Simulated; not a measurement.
# MnWCl3: what a guessed cell relaxes into, part 2 of 2

The task: take a trial cell of MnWCl3 to zero force and stress.

DFT PBE, scalar-relativistic, plane waves, PAW. The steps go on from the part before.

**4. Relaxation repeated from the relaxed cell**

input.yaml reads:

```yaml
crystal:
  lattice:
    - [4.9521329647, 0.0, 0.0]
    - [0.0, 4.9521329647, 0.0]
    - [0.0, 0.0, 4.9521329647]
  atoms:
    - { symbol: Mn, position: [0.0, 0.0, 0.0], spin: 5.71 }
    - { symbol: W, position: [0.5, 0.5, 0.5], spin: -1.85 }
    - { symbol: Cl, position: [0.0, 0.5, 0.5] }
    - { symbol: Cl, position: [0.5, 0.0, 0.5] }
    - { symbol: Cl, position: [0.5, 0.5, 0.0] }
basis:
  ecutwfc: 420
kpoints:
  mp_grid: { grid: [8, 8, 8] }
hamiltonian:
  xc: pbe
scf:
  occupations: { method: gaussian, width: 0.1 }
output:
  forces: true
  stress: true
  eigenvalues: true
  populations: true
magnetization:
  spin_polarized: true
relax:
  adjacent_minimum: "off"
  f_tol: 0.01
  max_steps: 80
  cell: { stress_tol: 0.05 }
```

Launch:

```sh
dft run input.yaml --threads 1 --pin off --max-ram 2048MiB --backend cpu --events-out ev --progress --plain --runs-dir out
```

Output:

```text
Warning: where an SCF of this run starts from atoms to list the orders of its open shells, Mn (site 0, from 0) starts with 5.00 μB on its 3d shell, in the place of the 5.71 μB that the deck gives it: its open shells can hold no more by Hund's first rule. To start from spheres of the given moment, type scf.initial_density.shell_occupations: []
Warning: RAYON_NUM_THREADS=1 ignored (pool sized by the plan → 1); use --threads N
Engine: dft, aarch64-unknown-linux-gnu
Pseudopotentials: kind: paw
Pseudopotential: Mn, paw, valence charge 15, recommended cutoff 420 eV (normal), Mn.paw
Pseudopotential: W, paw, valence charge 14, recommended cutoff 420 eV (normal), W.paw
Pseudopotential: Cl, paw, valence charge 7, recommended cutoff 420 eV (normal), Cl.paw
Functional definition: PBE
  parameter kappa = 0.804
  parameter beta = 0.06672455060314922
  exchange = pbe_x(kappa = kappa, mu = beta*pi^2/3)
  correlation = pbe_c(beta = beta)
Crystal: 5 atoms, lattice volume = 121.444 Å³
Basis set: ecut = 420 eV, 2373 PW (Γ), exchange–correlation on 72×72×72 points (8 copies of the dense FFT grid, shifted against one another)
Bands: 35, of which v1, the nominal top of the filled ones, is band 25 counted from 1 (24 counted from 0)
Symmetry: 48 space group operations
Space group: Pm-3m (ITA 221), of the structure as read, at distance tolerance 5.0e-5 Å
Magnetic group: BNS 221.92 (UNI 1594), of the structure as read, at distance tolerance 5.0e-5 Å
k-points: 35 of 512
Non-local potential: Mn, projectors of the file, l = 0: 3, l = 1: 2, l = 2: 3, l = 3: 1
Non-local potential: W, projectors of the file, l = 0: 3, l = 1: 2, l = 2: 2, l = 3: 1
Non-local potential: Cl, projectors of the file, l = 0: 2, l = 1: 2, l = 2: 2
PAW form: soft (Blöchl's): semilocal exchange-correlation on the pseudo side does not see the compensation charge
PAW one-centre angular grid: Mn, 590 points (default); XC on 64 Gauss nodes
PAW one-centre angular grid: W, 590 points (default); XC on 64 Gauss nodes
PAW one-centre angular grid: Cl, 110 points (default); XC on 64 Gauss nodes
Initial density: superposition of atomic densities (chi_scale 0.1, normalization cell, long waves kept (reshape's long-wave potential 0.08 eV rms))
Starting moments: Σ|m| = 7.56 μB on 2 of 5 sites
Initial wavefunctions: pseudopotential atomic-orbital guess
Functional: x = pbe(κ = 0.804, μ = 0.2195149727645171), c = pbe(β = 0.06672455060314922)
SCF iter   1: F=—  HF=-17526.123168 eV  |F-HF|=—  |Δ(HF+E_count)|=         —  Δρ=1.67e-1 (↑6.63e-2 ↓1.67e-1)  dr2=9.85e1  dr2_m=3.04e0  M=2.001 μB ∫|m|=4.614 μB  β_m=0.30  ethr=3.10e-3  ⟨swp⟩=6.7  Hψ=9987  notcnv=0
Mixer restart at iter 1: flushing history
preconditioner: auto → Kerker (q_TF=auto, 2.353 Å⁻¹)  [metal: Δε(μ)=0.016 eV  Ē_g=8.478 eV  σ=0.100 eV  W_gap=0.09  n_scr=26 (ndim 8)  ℏωp=19.6 eV  f_vac=0.005  D(μ)=8.15/eV (n_scr^D=80)]
spin=Collinear: Kerker preconditioning applied to the charge; magnetization (m = ρ↑ − ρ↓) channel mixes plain (no charge-response kernel on spin).
SCF iter   2: F=—  HF=-17521.733434 eV  |F-HF|=—  |Δ(HF+E_count)|=    4.39e0  Δρ=5.06e-2 (↑2.38e-2 ↓5.06e-2)  dr2=1.73e1  dr2_m=3.72e-1  M=2.764 μB ∫|m|=5.684 μB  β_m=0.36  ethr=3.10e-3  ⟨swp⟩=3.6  Hψ=6541  notcnv=0  defer=124
SCF iter   3: F=—  HF=-17519.481226 eV  |F-HF|=—  |Δ(HF+E_count)|=    2.25e0  Δρ=1.84e-2 (↑1.84e-2 ↓1.51e-2)  dr2=2.66e0  dr2_m=5.66e-2  M=3.193 μB ∫|m|=6.368 μB  β_m=0.52  ethr=3.10e-3  ⟨swp⟩=3.1  Hψ=4113  notcnv=0  defer=146
SCF iter   4: F=—  HF=-17519.032440 eV  |F-HF|=—  |Δ(HF+E_count)|=   4.49e-1  Δρ=2.64e-2 (↑8.19e-3 ↓2.64e-2)  dr2=1.16e0  dr2_m=1.47e-1  M=3.574 μB ∫|m|=7.048 μB  β_m=0.76  ethr=3.10e-3  ⟨swp⟩=2.4  Hψ=3742  notcnv=0  defer=198
SCF iter   5: F=—  HF=-17519.813705 eV  |F-HF|=—  |Δ(HF+E_count)|=   7.81e-1  Δρ=1.62e-2 (↑4.12e-3 ↓1.62e-2)  dr2=3.06e-1  dr2_m=9.31e-2  M=3.751 μB ∫|m|=7.295 μB  β_m=0.88  ethr=2.31e-3  ⟨swp⟩=2.6  Hψ=3710  notcnv=0  defer=178
SCF iter   6: F=—  HF=-17519.968651 eV  |F-HF|=—  |Δ(HF+E_count)|=   1.55e-1  Δρ=3.73e-3 (↑3.00e-3 ↓3.73e-3)  dr2=6.76e-2  dr2_m=2.73e-3  M=3.687 μB ∫|m|=7.485 μB  β_m=0.84  ethr=6.13e-4  ⟨swp⟩=2.7  Hψ=3863  notcnv=0  defer=161
SCF iter   7: F=—  HF=-17520.024543 eV  |F-HF|=—  |Δ(HF+E_count)|=         —  Δρ=7.13e-3 (↑6.53e-3 ↓7.13e-3)  dr2=4.96e-3  dr2_m=5.13e-2  M=3.144 μB ∫|m|=7.912 μB  β_m=0.84  ethr=1.35e-4  ⟨swp⟩=2.0  Hψ=3274  notcnv=0  defer=161
Mixer restart at iter 7: flushing history
SCF iter   8: F=—  HF=-17520.026794 eV  |F-HF|=—  |Δ(HF+E_count)|=   2.25e-3  Δρ=3.56e-3 (↑3.56e-3 ↓3.54e-3)  dr2=2.64e-3  dr2_m=1.32e-2  M=2.949 μB ∫|m|=8.076 μB  β_m=0.92  ethr=9.92e-6  ⟨swp⟩=2.5  Hψ=4549  notcnv=0  defer=150
SCF iter   9: F=—  HF=-17520.030921 eV  |F-HF|=—  |Δ(HF+E_count)|=   4.13e-3  Δρ=1.90e-3 (↑1.90e-3 ↓1.44e-3)  dr2=8.41e-3  dr2_m=2.05e-4  M=2.865 μB ∫|m|=8.198 μB  β_m=0.73  ethr=5.28e-6  ⟨swp⟩=2.4  Hψ=4793  notcnv=0  defer=151
SCF iter  10: F=—  HF=-17520.029103 eV  |F-HF|=—  |Δ(HF+E_count)|=   1.82e-3  Δρ=6.31e-4 (↑3.69e-4 ↓6.31e-4)  dr2=7.62e-4  dr2_m=2.11e-4  M=2.857 μB ∫|m|=8.180 μB  β_m=0.77  ethr=5.28e-6  ⟨swp⟩=2.5  Hψ=4954  notcnv=0  defer=94
SCF iter  11: F=—  HF=-17520.028969 eV  |F-HF|=—  |Δ(HF+E_count)|=   1.34e-4  Δρ=3.71e-4 (↑3.21e-4 ↓3.71e-4)  dr2=4.29e-5  dr2_m=1.23e-4  M=2.864 μB ∫|m|=8.183 μB  β_m=0.88  ethr=1.52e-6  ⟨swp⟩=1.5  Hψ=3014  notcnv=0  defer=94
SCF iter  12: F=—  HF=-17520.029000 eV  |F-HF|=—  |Δ(HF+E_count)|=   3.09e-5  Δρ=2.12e-4 (↑1.81e-4 ↓2.12e-4)  dr2=4.47e-5  dr2_m=3.49e-5  M=2.859 μB ∫|m|=8.195 μB  β_m=0.94  ethr=8.59e-8  ⟨swp⟩=2.4  Hψ=4209  notcnv=0  defer=94
SCF iter  13: F=—  HF=-17520.029062 eV  |F-HF|=—  |Δ(HF+E_count)|=   6.21e-5  Δρ=1.37e-4 (↑1.32e-4 ↓1.37e-4)  dr2=3.90e-6  dr2_m=1.87e-5  M=2.859 μB ∫|m|=8.194 μB  β_m=0.97  ethr=8.59e-8  ⟨swp⟩=1.8  Hψ=2726  notcnv=0  defer=94
SCF iter  14: F=—  HF=-17520.029061 eV  |F-HF|=—  |Δ(HF+E_count)|=   9.70e-7  Δρ=5.62e-5 (↑5.41e-5 ↓5.62e-5)  dr2=2.01e-7  dr2_m=3.31e-6  M=2.859 μB ∫|m|=8.192 μB  β_m=0.99  ethr=7.80e-9  ⟨swp⟩=2.1  Hψ=4149  notcnv=0  defer=94
SCF iter  15: F=—  HF=-17520.029061 eV  |F-HF|=—  |Δ(HF+E_count)|=   3.11e-7  Δρ=4.50e-6 (↑4.50e-6 ↓4.01e-6)  dr2=1.43e-8  dr2_m=1.79e-8  M=2.860 μB ∫|m|=8.191 μB  β_m=0.99  ethr=4.01e-10  ⟨swp⟩=2.7  Hψ=4416  notcnv=0  defer=94
SCF iter  16: F=-17520.029061 eV  HF=-17520.029061 eV  |F-HF|=1.27e-9  |Δ(HF+E_count)|=   1.29e-8  Δρ=1.19e-6 (↑1.08e-6 ↓1.19e-6)  dr2=3.19e-9  dr2_m=9.60e-10  M=2.860 μB ∫|m|=8.191 μB  ethr=2.86e-11  ⟨swp⟩=8.0  Hψ=10196  notcnv=0
SCF 1 converged in 16 iterations: F = -17520.029061 eV  dr2 = 3.19e-9
relax step   1: F+E_penalty+E_count = -17520.02906058 eV  Δ(F+E_penalty+E_count) = +0.000e0 eV  max|allowed force component| = 2.708e-29 eV/Å  Δτ_max = 0.0000 Å  P = +0.006 GPa  Ω = 121.444 Å³  (16 SCF iters, dr2 threshold 1.00e-7 eV, accepted)
Initial density: handed on by an earlier stage of this run
Starting moments: Σ|m| = 7.56 μB on 2 of 5 sites; this step starts from the density that it was given
Initial wavefunctions: pseudopotential atomic-orbital guess (no wavefunctions were taken with the density)
iter 1 solved again at ethr=6.05e-7 eV; its pass at ethr=3.10e-3 eV (dr2=3.02e-4 eV) is discarded
SCF iter   1: F=—  HF=-17520.029060 eV  |F-HF|=—  |Δ(HF+E_count)|=         —  Δρ=1.45e-6 (↑1.40e-6 ↓1.45e-6)  dr2=3.08e-9  dr2_m=1.59e-9  M=2.860 μB ∫|m|=8.191 μB  β_m=0.65  ethr=6.05e-7  ⟨swp⟩=3.0  Hψ=15592  notcnv=0
eigensolver tolerance schedule: the retry pair's looser diagonalisation over-reported the residual by 98101.01 of it (diagonalisation noise at an unbounded share of the residual, at the tolerance the schedule requests for it); recorded, not acted on — ethr = c·dr2/N_el stays at c = 1.0e-1
preconditioner: auto → Kerker (q_TF=auto, 2.103 Å⁻¹)  [metal: Δε(μ)=0.011 eV  Ē_g=9.044 eV  σ=0.100 eV  W_gap=0.06  n_scr=18 (ndim 8)  ℏωp=19.6 eV  f_vac=0.015  D(μ)=2.93/eV (n_scr^D=18)]
spin=Collinear: Kerker preconditioning applied to the charge; magnetization (m = ρ↑ − ρ↓) channel mixes plain (no charge-response kernel on spin).
SCF iter   2: F=—  HF=-17520.029061 eV  |F-HF|=—  |Δ(HF+E_count)|=   3.64e-7  Δρ=7.89e-7 (↑7.89e-7 ↓6.90e-7)  dr2=1.18e-9  dr2_m=2.94e-10  M=2.860 μB ∫|m|=8.191 μB  β_m=0.52  ethr=6.17e-12  ⟨swp⟩=3.7  Hψ=6422  notcnv=0
SCF iter   3: F=—  HF=-17520.029061 eV  |F-HF|=—  |Δ(HF+E_count)|=  5.46e-10  Δρ=4.31e-7 (↑4.31e-7 ↓4.23e-7)  dr2=4.00e-10  dr2_m=1.10e-10  M=2.860 μB ∫|m|=8.191 μB  β_m=0.76  ethr=2.37e-12  ⟨swp⟩=2.3  Hψ=3421  notcnv=0
SCF iter   4: F=—  HF=-17520.029061 eV  |F-HF|=—  |Δ(HF+E_count)|=  8.51e-10  Δρ=2.53e-7 (↑1.24e-7 ↓2.53e-7)  dr2=1.87e-10  dr2_m=1.68e-11  M=2.860 μB ∫|m|=8.191 μB  β_m=0.88  ethr=1.00e-12  ⟨swp⟩=2.0  Hψ=3702  notcnv=0
SCF iter   5: F=—  HF=-17520.029061 eV  |F-HF|=—  |Δ(HF+E_count)|=  9.82e-11  Δρ=1.73e-7 (↑1.73e-7 ↓1.47e-7)  dr2=7.46e-11  dr2_m=2.03e-11  M=2.860 μB ∫|m|=8.191 μB  β_m=0.94  ethr=1.00e-12  ⟨swp⟩=1.7  Hψ=2682  notcnv=0
SCF iter   6: F=—  HF=-17520.029061 eV  |F-HF|=—  |Δ(HF+E_count)|=  1.46e-11  Δρ=4.93e-8 (↑3.13e-8 ↓4.93e-8)  dr2=2.00e-11  dr2_m=2.74e-13  M=2.860 μB ∫|m|=8.191 μB  β_m=0.97  ethr=1.00e-12  ⟨swp⟩=1.9  Hψ=2635  notcnv=0
SCF iter   7: F=—  HF=-17520.029061 eV  |F-HF|=—  |Δ(HF+E_count)|=  3.64e-12  Δρ=4.61e-8 (↑2.42e-8 ↓4.61e-8)  dr2=3.97e-12  dr2_m=5.99e-13  M=2.860 μB ∫|m|=8.191 μB  β_m=0.98  ethr=1.00e-12  ⟨swp⟩=1.0  Hψ=2450  notcnv=0
SCF iter   8: F=—  HF=-17520.029061 eV  |F-HF|=—  |Δ(HF+E_count)|=  1.46e-11  Δρ=2.06e-8 (↑1.10e-8 ↓2.06e-8)  dr2=1.47e-12  dr2_m=5.89e-14  M=2.860 μB ∫|m|=8.191 μB  β_m=0.99  ethr=1.00e-12  ⟨swp⟩=1.0  Hψ=2450  notcnv=0
SCF iter   9: F=-17520.029061 eV  HF=-17520.029061 eV  |F-HF|=1.09e-11  |Δ(HF+E_count)|=  7.28e-12  Δρ=7.14e-8 (↑5.06e-9 ↓7.14e-8)  dr2=1.14e-11  dr2_m=1.39e-12  M=2.860 μB ∫|m|=8.191 μB  ethr=1.00e-12  ⟨swp⟩=2.0  Hψ=6159  notcnv=0
SCF 2 converged in 9 iterations: F = -17520.029061 eV  dr2 = 1.14e-11
relax step   2: F+E_penalty+E_count = -17520.02906058 eV  Δ(F+E_penalty+E_count) = -2.838e-9 eV  max|allowed force component| = 3.652e-29 eV/Å  Δτ_max = 0.0000 Å  P = +0.006 GPa  Ω = 121.444 Å³  stress off target by 5.50e-3 GPa  SCF on the basis re-selected at this cell (its energy is not comparable with the rows above)  (9 SCF iters)
basis re-selected at this cell: Δ(F+E_penalty+E_count) = -2.838e-9 eV, ΔP = -0.000 GPa vs the last step (what re-selecting the basis moved, of the pressure what is left beyond the Pulay correction that the steps carried, after the strain that the cell walked since its last selection, with what the two solves' SCF thresholds leave and, on support functions, any second-order correction that the steps lacked; it is no measure of the basis error at this ecutwfc). This SCF's stress stands 5.50e-3 GPa from its target on what of the cell is left free (relax.cell.stress_tol is 5.00e-2 GPa) and its largest allowed force component is 3.65e-29 eV/Å (relax.f_tol is 1.00e-2 eV/Å): within both
SCF converged after 9 iterations
Magnetization: 2.8599 μB (26.4299 up, 23.5701 down)
Absolute magnetization: 8.1888 μB (∫|ρ↑−ρ↓|, with the PAW one-centre terms)
Spin contamination: 2.7771 ħ² per cell (⟨S²⟩ above its minimum at these occupations)
Per-site moments (μB) at R_I (Å): [(5.190353131824254, 1.4444458052791849), (-1.685173161324941, 1.021377423969375), (-0.026944475643822997, 1.021377423969375), (-0.026944475643823136, 1.021377423969375), (-0.02694447564382235, 1.021377423969375)]
Free energy (F): -17520.029061 eV
Harris-Foulkes:  -17520.029061 eV  (|F-HF|=1.09e-11)
Internal energy: -17520.014413 eV  (E = F + TS)
E sigma→0 (E₀):  -17520.021737 eV
Entropy (-TS):   -0.014647 eV (-2.929 meV/atom)
Fermi energy:    7.979804 eV
--- Per-component energies (eV) ---
  E_band       = -675.431006
  E_kinetic    = 1230.638309
  E_local      = -4625.776697  (includes V_loc(G=0)·N_el)
  E_nonlocal   = 344.710633
  E_hartree    = 1771.998307
  E_xc         = -694.416305
  E_vxc        = -740.362238  (∫ρ·V_xc dr)
  E_paw        = -11849.862319  (= ΣΔE_a)
  E_vpaw       = -428.637922  (= ΣTr[D̂ρ^β])
  E_aug_tail   = 0.000201  (compensation charges beyond the density's cutoff)
  E_ewald      = -3697.306543
  E_smearing   = -0.014647  (= −TS)
  E_closure    = -0.000000  (closes the sum)
  Σ components = -17520.029061   (vs F -17520.029061, Δ=0.00e0)
--- Forces (eV/Å), atoms counted from 1 ---
  atom   1  Mn    -0.00000000     0.00000000     0.00000000
  atom   2  W      0.00000000    -0.00000000     0.00000000
  atom   3  Cl     0.00000000     0.00000000     0.00000000
  atom   4  Cl    -0.00000000     0.00000000     0.00000000
  atom   5  Cl     0.00000000    -0.00000000     0.00000000
  max |Σ_I F_I| component: 5.93e-29 eV/Å
--- Stress (GPa, compression-positive) ---
        0.005500       0.000000       0.000000
        0.000000       0.005500       0.000000
        0.000000       0.000000       0.005500
  P = ⅓ Tr σ = 0.0055 GPa (0.055 kbar)
--- Band table (eV; the first three rows and the last of 70) ---
  k-point 0 ↑: bands = ["-75.1834", "-66.1524", "-43.9336", "-43.9336", "-43.9336", "-30.2887", "-30.2887", "-30.2887", "-9.8088", "-9.0710", "-9.0710", "1.4083", "1.4083", "1.4083", "3.3625", "3.3625", "3.3625", "3.4890", "3.4890", "3.4890", "3.7360", "3.7360", "3.7360", "3.7959", "3.7959", "5.5743", "7.3636", "7.3636", "7.3636", "8.5839", "8.5839", "9.9348", "12.6267", "12.6267", "12.6267"]
  k-point 1 ↑: bands = ["-75.1834", "-66.1524", "-43.9336", "-43.9336", "-43.9336", "-30.2895", "-30.2887", "-30.2887", "-9.7751", "-9.0697", "-9.0685", "1.2610", "1.4350", "1.4350", "3.1706", "3.2299", "3.2299", "3.2536", "3.4304", "3.4304", "3.7378", "3.8048", "3.8234", "3.8234", "3.8860", "5.8073", "7.3667", "7.5767", "7.5767", "8.5847", "8.8699", "10.2696", "11.7681", "12.4446", "12.4446"]
  k-point 2 ↑: bands = ["-75.1834", "-66.1524", "-43.9336", "-43.9336", "-43.9336", "-30.2912", "-30.2887", "-30.2887", "-9.6918", "-9.0666", "-9.0625", "0.9017", "1.5104", "1.5104", "2.6205", "2.9518", "2.9518", "3.0715", "3.3305", "3.3305", "3.7422", "3.8264", "3.9673", "3.9673", "4.0229", "6.3435", "7.3743", "8.0931", "8.0931", "8.5864", "9.1460", "10.7441", "11.5719", "12.0786", "12.0786"]
  k-point 34 ↓: bands = ["-70.2702", "-67.1298", "-39.0926", "-39.0926", "-39.0926", "-31.6159", "-31.6159", "-31.6159", "-9.0655", "-9.0655", "-9.0655", "-1.0561", "0.5946", "0.5946", "1.1226", "1.1226", "1.1226", "4.0707", "4.0707", "4.0707", "7.9830", "8.0049", "8.0049", "8.0049", "8.1720", "8.1720", "8.1794", "8.1794", "8.1794", "12.2266", "12.2266", "12.3450", "12.3450", "12.3450", "13.5122"]
--- Relaxed structure (1 steps of the walk, 1 accepted, 1 SCFs on fresh bases) ---
  F+E_penalty+E_count = -17520.02906058 eV   max|allowed force component| = 3.652e-29 eV/Å   (the final SCF, on the basis selected at the relaxed cell)
  cell:  # Å, volume = 121.4442 Å³
    - [4.9521329647, 0.0, 0.0]
    - [0.0, 4.9521329647, 0.0]
    - [0.0, 0.0, 4.9521329647]
  atoms:
    - { symbol: Mn, position: [0.0, 0.0, 0.0] }
    - { symbol: W, position: [0.5, 0.5, 0.5] }
    - { symbol: Cl, position: [0.0, 0.5, 0.5] }
    - { symbol: Cl, position: [0.5, 0.0, 0.5] }
    - { symbol: Cl, position: [0.5, 0.5, 0.0] }
--- Löwdin populations: 5 sites ---
  site symbol       q [e]    m [muB]
     0     Mn     14.4229     5.5216
     1      W     13.3738    -2.4885
     2     Cl      7.3117    -0.0345
     3     Cl      7.3117    -0.0345
     4     Cl      7.3117    -0.0345
  spilling = 0.005364 (of n_electrons = 50.000000)
```

Run time: 58 s. Hardware: 1 thread of Arm Neoverse V2, shared host; peak memory 0.56 GiB.

Step by step:

```csv
step,energy from step 1 (eV/cell),largest force component (eV/Å),pressure (GPa),volume (Å³)
1,0.0000,0.0000,0.01,121.44
2,0.0000,0.0000,0.01,121.44
```

Step 1 is the start. Step 2 repeats the geometry before it on a plane-wave basis chosen anew for that cell, so its energy need not be comparable with the rows above.

|  | before | after | change |
| --- | --- | --- | --- |
| a (Å) | 4.952 | 4.952 | 0.0 % |
| b (Å) | 4.952 | 4.952 | 0.0 % |
| c (Å) | 4.952 | 4.952 | 0.0 % |
| volume (Å³/atom) | 24.29 | 24.29 | 0.0 % |
| shortest distance (Å) | 2.476 | 2.476 | 0.0 % |
| space group (0.01 Å) | Pm-3m | Pm-3m | same |

The run keeps the 48 symmetry operations of the start, so it could not have lowered the symmetry.

By site:

| atom | moment in the atom's sphere (μB) | Löwdin electrons |
| --- | --- | --- |
| Mn1 | 5.19 | 14.42 |
| W2 | -1.69 | 13.37 |
| Cl3 | -0.03 | 7.31 |
| Cl4 | -0.03 | 7.31 |
| Cl5 | -0.03 | 7.31 |

The Löwdin counts miss 0.27 of the 50 electrons, which the atomic orbitals do not span, so they are no charges.

**5. What came out**

The summary covers parts 1 to 2. Changes of volume or cell count from the first structure of part 1.

| quantity | value |
| --- | --- |
| symmetry at the end (tolerance 0.05 Å) | space group Pm-3m (No. 221) |
| conventional cell | a = 4.952 Å, b = 4.952 Å, c = 4.952 Å, α = 90.00°, β = 90.00°, γ = 90.00° |
| volume | 24.29 Å³/atom |
| energy over the elements (uncorrected; H, N, O, F and Cl as molecules) | +0.40 eV/atom |
| gap on the mesh | none (metal) |
| total moment | 2.86 μB/cell |

What this shows: The space group Pm-3m (No. 221) is kept, and the volume per atom grows by 6.1 % from the first guess. The formation energy is positive, so the separate elements lie lower. No finished test with a distortion of lower symmetry is shown, so the end may be a saddle point. The runs treat W without spin-orbit coupling. Without a U such compounds often come out metallic though many are antiferromagnetic insulators. Other magnetic orders were not searched.
